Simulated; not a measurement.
# NbTe2: the cost of one run

Computed with an electronic-structure code (DFT PBE+D3(BJ), scalar-relativistic, plane waves, PAW, unless a step's input says otherwise).

## (1) The starting structure

It takes space group P-3m1 (No. 164, trigonal). Conventional cell: a = 4.099 Å, b = 4.099 Å, c = 32.000 Å, α = 90.00°, β = 90.00°, γ = 120.00°. Around Nb (site symmetry -3m) lie 6 Te at 2.94 Å. Te (site symmetry 3m) has 3 Nb at 2.94 Å as nearest neighbours.

Structure file:

```
CELL_PARAMETERS angstrom
4.09945 0.00000 0.00000
-2.04973 3.55023 0.00000
0.00000 0.00000 32.00000
ATOMIC_POSITIONS crystal
Nb 0.00000 0.00000 0.50000
Te 0.33333 0.66667 0.55433
Te 0.66667 0.33333 0.44567
```

## (2) Probe: one point at the start

The sheet is isolated along c: the input cuts the Coulomb interaction between periodic copies.

Contents of input.yaml:

```yaml
crystal:
  lattice:
    - [4.09945344, 0.0, 0.0]
    - [-2.04972672, 3.5502308207, 0.0]
    - [0.0, 0.0, 32.0]
  atoms:
    - { symbol: Nb, position: [0.0, 0.0, 0.5] }
    - { symbol: Te, position: [0.3333333333, 0.6666666667, 0.5543280747] }
    - { symbol: Te, position: [0.6666666667, 0.3333333333, 0.4456719253] }
  periodic: [true, true, false]
basis:
  ecutwfc: 420
kpoints:
  mp_grid: { grid: [6, 6, 1] }
hamiltonian:
  xc: pbe
  dispersion: d3bj
scf:
  occupations: { method: gaussian, width: 0.1 }
output:
  forces: true
  stress: true
  eigenvalues: true
```

What time and memory should one allow on 1 thread of an Arm CPU, shared host?

About 5.6 s, with a peak of 0.57 GiB.
